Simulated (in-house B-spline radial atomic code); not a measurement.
# Rg⁴⁺: a fraction of an electron removed from 7s, part 2 of 2

How does the LDA (VWN5) energy of Rg⁴⁺ change when part of an electron is removed from 7s?

Calculated with an in-house B-spline radial atomic code; scalar-relativistic (X2C) LDA (VWN5), spin-polarised. How does the LDA (VWN5) energy of Rg⁴⁺ change when part of an electron is removed from 7s? Earlier steps stand in the parts before.

### Step 9. 0.64 electron removed from 7s

Input settings:

```ini
Z = 111
electrons = 106.36
configuration = [Rn] 5f14 6d5 7s1.36
hamiltonian = x2c
method = lda,vwn
spin_polarised = True
nucleus = fermi
rms_radius = 6.0522139476378785
mass_number = 282
atomic_mass = 282.169343
speed_of_light = 137.035999084
```

Result record:

```text
{
  "status": "converged",
  "scf [iteration, energy, orbital gradient]": [
    [1, -45848.3120626, 3.13],
    [2, -45857.7491673, 0.325],
    [3, -45859.348552, 0.141],
    [4, -45859.4663244, 0.0536],
    [5, -45859.4777966, 0.0141],
    [6, -45859.4796742, 0.00186],
    [7, -45859.4797097, 0.000303],
    [8, -45859.4797117, 2.01e-05],
    [9, -45859.4797117, 1.07e-06]
  ],
  "energy [hartree]": {"total": -45859.4797117, "kinetic": 64765.9121687, "nuclear": -126245.096412, "coulomb": 16296.8462318, "xc": -677.141700221},
  "orbitals [hartree, bohr; first row names the columns]": [
    ["name", "occ", "eps", "<r>"],
    ["1s up", 1.0, -6842.0877, 0.0089395],
    ["1s down", 1.0, -6842.0862, 0.0089395],
    ["2s up", 1.0, -1386.7648, 0.040677],
    ["2s down", 1.0, -1386.7559, 0.040677],
    ["2p up", 3.0, -1068.2196, 0.040831],
    ["2p down", 3.0, -1068.2115, 0.040831],
    ["3s up", 1.0, -372.17615, 0.1085],
    ["3s down", 1.0, -372.17149, 0.1085],
    ["3p up", 3.0, -286.8388, 0.11684],
    ["3p down", 3.0, -286.83415, 0.11684],
    ["3d up", 5.0, -226.82719, 0.10935],
    ["3d down", 5.0, -226.82046, 0.10935],
    ["4s up", 1.0, -107.08637, 0.23314],
    ["4s down", 1.0, -107.07863, 0.23314],
    ["4p up", 3.0, -79.29299, 0.25887],
    ["4p down", 3.0, -79.285462, 0.25887],
    ["4d up", 5.0, -56.839284, 0.26988],
    ["4d down", 5.0, -56.830731, 0.26988],
    ["5s up", 1.0, -28.991509, 0.46192],
    ["5s down", 1.0, -28.975564, 0.46192],
    ["5p up", 3.0, -19.673896, 0.52918],
    ["5p down", 3.0, -19.658332, 0.52914],
    ["4f up", 7.0, -36.915723, 0.25678],
    ["4f down", 7.0, -36.907639, 0.25677],
    ["5d up", 5.0, -11.625515, 0.60372],
    ["5d down", 5.0, -11.607903, 0.60324],
    ["6s up", 1.0, -6.8592944, 0.95065],
    ["6s down", 1.0, -6.7951566, 0.94546],
    ["6p up", 3.0, -4.3562656, 1.1651],
    ["6p down", 3.0, -4.2517378, 1.1565],
    ["5f up", 7.0, -4.5706025, 0.72994],
    ["5f down", 7.0, -4.5391591, 0.72579],
    ["6d up", 5.0, -2.3043251, 1.5524],
    ["7s up", 1.0, -2.1127636, 2.0409],
    ["7s down", 0.36, -1.9955464, 2.0784]
  ],
  "sum_r [bohr^k]": {"-1": 1235.018, "1": 50.40469, "2": 48.7821},
  "energy_minus_base [hartree]": 1.20455337
}
```

Wall time 0.17 s (1 thread, shared host).

### Step 10. 0.86 electron removed from 7s

Changes to the settings of step 9:

```diff
@@ -1,4 +1,4 @@
 Z = 111
-electrons = 106.36
-configuration = [Rn] 5f14 6d5 7s1.36
+electrons = 106.14
+configuration = [Rn] 5f14 6d5 7s1.14
 hamiltonian = x2c
```

Result record:

```text
{
  "status": "converged",
  "scf [iteration, energy, orbital gradient]": [
    [1, -45847.4321365, 3.13],
    [2, -45857.0979876, 0.32],
    [3, -45858.8954355, 0.142],
    [4, -45859.0180769, 0.0539],
    [5, -45859.0301857, 0.0144],
    [6, -45859.0321314, 0.00185],
    [7, -45859.0321643, 0.000298],
    [8, -45859.0321661, 1.91e-05],
    [9, -45859.0321662, 1.44e-06],
    [10, -45859.0321662, 9.84e-08]
  ],
  "energy [hartree]": {"total": -45859.0321662, "kinetic": 64765.1796546, "nuclear": -126233.033615, "coulomb": 16285.8851686, "xc": -677.063373878},
  "orbitals [hartree, bohr; first row names the columns]": [
    ["name", "occ", "eps", "<r>"],
    ["1s up", 1.0, -6842.194, 0.0089395],
    ["1s down", 1.0, -6842.192, 0.0089395],
    ["2s up", 1.0, -1386.8695, 0.040677],
    ["2s down", 1.0, -1386.8603, 0.040677],
    ["2p up", 3.0, -1068.3242, 0.040831],
    ["2p down", 3.0, -1068.3159, 0.040831],
    ["3s up", 1.0, -372.28032, 0.1085],
    ["3s down", 1.0, -372.27548, 0.1085],
    ["3p up", 3.0, -286.94293, 0.11684],
    ["3p down", 3.0, -286.93811, 0.11684],
    ["3d up", 5.0, -226.9313, 0.10935],
    ["3d down", 5.0, -226.92439, 0.10935],
    ["4s up", 1.0, -107.1904, 0.23314],
    ["4s down", 1.0, -107.18242, 0.23314],
    ["4p up", 3.0, -79.396986, 0.25887],
    ["4p down", 3.0, -79.389208, 0.25887],
    ["4d up", 5.0, -56.943258, 0.26988],
    ["4d down", 5.0, -56.934434, 0.26987],
    ["5s up", 1.0, -29.095202, 0.46192],
    ["5s down", 1.0, -29.078847, 0.46192],
    ["5p up", 3.0, -19.77748, 0.52917],
    ["5p down", 3.0, -19.761464, 0.52913],
    ["4f up", 7.0, -37.019684, 0.25678],
    ["4f down", 7.0, -37.011345, 0.25677],
    ["5d up", 5.0, -11.728963, 0.60371],
    ["5d down", 5.0, -11.710789, 0.60322],
    ["6s up", 1.0, -6.9617962, 0.95053],
    ["6s down", 1.0, -6.8962533, 0.94518],
    ["6p up", 3.0, -4.4576841, 1.1645],
    ["6p down", 3.0, -4.3502832, 1.1552],
    ["5f up", 7.0, -4.6737171, 0.72983],
    ["5f down", 7.0, -4.6414254, 0.72558],
    ["6d up", 5.0, -2.4016213, 1.5473],
    ["7s up", 1.0, -2.2015789, 2.0299],
    ["7s down", 0.14, -2.0729148, 2.0661]
  ],
  "sum_r [bohr^k]": {"-1": 1234.908, "1": 49.90052, "2": 47.54965},
  "energy_minus_base [hartree]": 1.65209894
}
```

Run time: 0.19 s. Hardware: 1 thread, shared host.

### Step 11. 0.95 electron removed from 7s

Changes to the settings of step 10:

```diff
@@ -1,4 +1,4 @@
 Z = 111
-electrons = 106.14
-configuration = [Rn] 5f14 6d5 7s1.14
+electrons = 106.05
+configuration = [Rn] 5f14 6d5 7s1.05
 hamiltonian = x2c
```

Result record:

```text
{
  "status": "converged",
  "scf [iteration, energy, orbital gradient]": [
    [1, -45847.0448685, 3.13],
    [2, -45856.8135311, 0.318],
    [3, -45858.7048873, 0.143],
    [4, -45858.8297834, 0.054],
    [5, -45858.8421859, 0.0146],
    [6, -45858.844163, 0.00184],
    [7, -45858.8441949, 0.000294],
    [8, -45858.8441967, 1.87e-05],
    [9, -45858.8441967, 1.59e-06],
    [10, -45858.8441967, 9.35e-08]
  ],
  "energy [hartree]": {"total": -45858.8441967, "kinetic": 64764.8721005, "nuclear": -126228.06276, "coulomb": 16281.3783239, "xc": -677.031861503},
  "orbitals [hartree, bohr; first row names the columns]": [
    ["name", "occ", "eps", "<r>"],
    ["1s up", 1.0, -6842.2378, 0.0089395],
    ["1s down", 1.0, -6842.2355, 0.0089395],
    ["2s up", 1.0, -1386.9126, 0.040677],
    ["2s down", 1.0, -1386.9033, 0.040677],
    ["2p up", 3.0, -1068.3673, 0.040831],
    ["2p down", 3.0, -1068.3589, 0.040831],
    ["3s up", 1.0, -372.32321, 0.1085],
    ["3s down", 1.0, -372.31829, 0.1085],
    ["3p up", 3.0, -286.98581, 0.11684],
    ["3p down", 3.0, -286.98092, 0.11684],
    ["3d up", 5.0, -226.97416, 0.10935],
    ["3d down", 5.0, -226.96718, 0.10935],
    ["4s up", 1.0, -107.23323, 0.23314],
    ["4s down", 1.0, -107.22516, 0.23314],
    ["4p up", 3.0, -79.439804, 0.25887],
    ["4p down", 3.0, -79.431922, 0.25887],
    ["4d up", 5.0, -56.986066, 0.26988],
    ["4d down", 5.0, -56.977131, 0.26987],
    ["5s up", 1.0, -29.137892, 0.46192],
    ["5s down", 1.0, -29.121367, 0.46192],
    ["5p up", 3.0, -19.820125, 0.52917],
    ["5p down", 3.0, -19.803921, 0.52913],
    ["4f up", 7.0, -37.062487, 0.25678],
    ["4f down", 7.0, -37.054042, 0.25677],
    ["5d up", 5.0, -11.771551, 0.6037],
    ["5d down", 5.0, -11.753143, 0.60321],
    ["6s up", 1.0, -7.0039885, 0.95048],
    ["6s down", 1.0, -6.9378534, 0.94506],
    ["6p up", 3.0, -4.4994194, 1.1642],
    ["6p down", 3.0, -4.39078, 1.1546],
    ["5f up", 7.0, -4.7161659, 0.72979],
    ["5f down", 7.0, -4.6835188, 0.72549],
    ["6d up", 5.0, -2.4416361, 1.5452],
    ["7s up", 1.0, -2.2380618, 2.0254],
    ["7s down", 0.05, -2.1040536, 2.0609]
  ],
  "sum_r [bohr^k]": {"-1": 1234.862, "1": 49.6957, "2": 47.05273},
  "energy_minus_base [hartree]": 1.84006839
}
```

Run time: 0.19 s. Hardware: 1 thread, shared host.

### Step 12. 1 electron removed from 7s

Changes to the settings of step 11:

```diff
@@ -1,4 +1,4 @@
 Z = 111
-electrons = 106.05
-configuration = [Rn] 5f14 6d5 7s1.05
+electrons = 106.0
+configuration = [Rn] 5f14 6d5 7s1
 hamiltonian = x2c
```

Result record:

```text
{
  "status": "converged",
  "scf [iteration, energy, orbital gradient]": [
    [1, -45846.8247754, 3.13],
    [2, -45856.6503975, 0.316],
    [3, -45858.5977904, 0.143],
    [4, -45858.7239764, 0.0541],
    [5, -45858.7365472, 0.0146],
    [6, -45858.7385421, 0.00184],
    [7, -45858.7385733, 0.000292],
    [8, -45858.7385751, 1.86e-05],
    [9, -45858.7385751, 1.67e-06],
    [10, -45858.7385751, 9.13e-08]
  ],
  "energy [hartree]": {"total": -45858.7385751, "kinetic": 64764.6992955, "nuclear": -126225.292036, "coulomb": 16278.8686895, "xc": -677.014524405},
  "orbitals [hartree, bohr; first row names the columns]": [
    ["name", "occ", "eps", "<r>"],
    ["1s up", 1.0, -6842.2622, 0.0089395],
    ["1s down", 1.0, -6842.2598, 0.0089395],
    ["2s up", 1.0, -1386.9366, 0.040677],
    ["2s down", 1.0, -1386.9273, 0.040677],
    ["2p up", 3.0, -1068.3913, 0.040831],
    ["2p down", 3.0, -1068.3828, 0.040831],
    ["3s up", 1.0, -372.34711, 0.1085],
    ["3s down", 1.0, -372.34215, 0.1085],
    ["3p up", 3.0, -287.00969, 0.11684],
    ["3p down", 3.0, -287.00477, 0.11684],
    ["3d up", 5.0, -226.99804, 0.10935],
    ["3d down", 5.0, -226.99102, 0.10935],
    ["4s up", 1.0, -107.2571, 0.23314],
    ["4s down", 1.0, -107.24897, 0.23314],
    ["4p up", 3.0, -79.463662, 0.25887],
    ["4p down", 3.0, -79.455722, 0.25887],
    ["4d up", 5.0, -57.009919, 0.26988],
    ["4d down", 5.0, -57.00092, 0.26987],
    ["5s up", 1.0, -29.161678, 0.46192],
    ["5s down", 1.0, -29.145058, 0.46192],
    ["5p up", 3.0, -19.843885, 0.52917],
    ["5p down", 3.0, -19.827576, 0.52912],
    ["4f up", 7.0, -37.086336, 0.25678],
    ["4f down", 7.0, -37.077832, 0.25677],
    ["5d up", 5.0, -11.795279, 0.6037],
    ["5d down", 5.0, -11.776741, 0.6032],
    ["6s up", 1.0, -7.0274957, 0.95045],
    ["6s down", 1.0, -6.9610276, 0.94499],
    ["6p up", 3.0, -4.5226703, 1.1641],
    ["6p down", 3.0, -4.4133159, 1.1542],
    ["5f up", 7.0, -4.7398166, 0.72976],
    ["5f down", 7.0, -4.7069701, 0.72544],
    ["6d up", 5.0, -2.4639267, 1.5441],
    ["7s up", 1.0, -2.2583855, 2.023]
  ],
  "sum_r [bohr^k]": {"-1": 1234.837, "1": 49.58228, "2": 46.77858},
  "energy_minus_base [hartree]": 1.94568998
}
```

Run time: 0.18 s. Hardware: 1 thread, shared host.

### Step 13. Results

The summary covers parts 1 to 2.

| fraction | energy change (eV) | less the straight line (eV) | level 7s down (eV) | sum of <r²> (bohr²) |
| --- | --- | --- | --- | --- |
| 0 | 0.0000 | 0.0000 | -48.121 | 52.520 |
| 0.09 | 4.3701 | -0.3949 | -48.992 | 51.979 |
| 0.16 | 7.8233 | -0.6479 | -49.670 | 51.563 |
| 0.32 | 15.8942 | -1.0482 | -51.217 | 50.621 |
| 0.49 | 24.7406 | -1.2024 | -52.858 | 49.637 |
| 0.5 | 25.2696 | -1.2028 | -52.954 | 49.580 |
| 0.52 | 26.3306 | -1.2007 | -53.147 | 49.465 |
| 0.64 | 32.7776 | -1.1072 | -54.302 | 48.782 |
| 0.86 | 44.9559 | -0.5767 | -56.407 | 47.550 |
| 0.95 | 50.0708 | -0.2269 | -57.254 | 47.053 |
| 1 | 52.9449 | 0.0000 | empty | 46.779 |

What this shows: From fraction 0 to 1 the energy changes by 52.945 eV. It sags under the straight line by up to 1.20 eV (at 0.5); exact theory is straight between whole electron numbers, so this convex bend is an error (delocalisation) that favours fractional charges. Slater's transition state, the slope from the orbital energy at fraction 0.5 (Janak's theorem), gives 52.954 eV for the whole step.
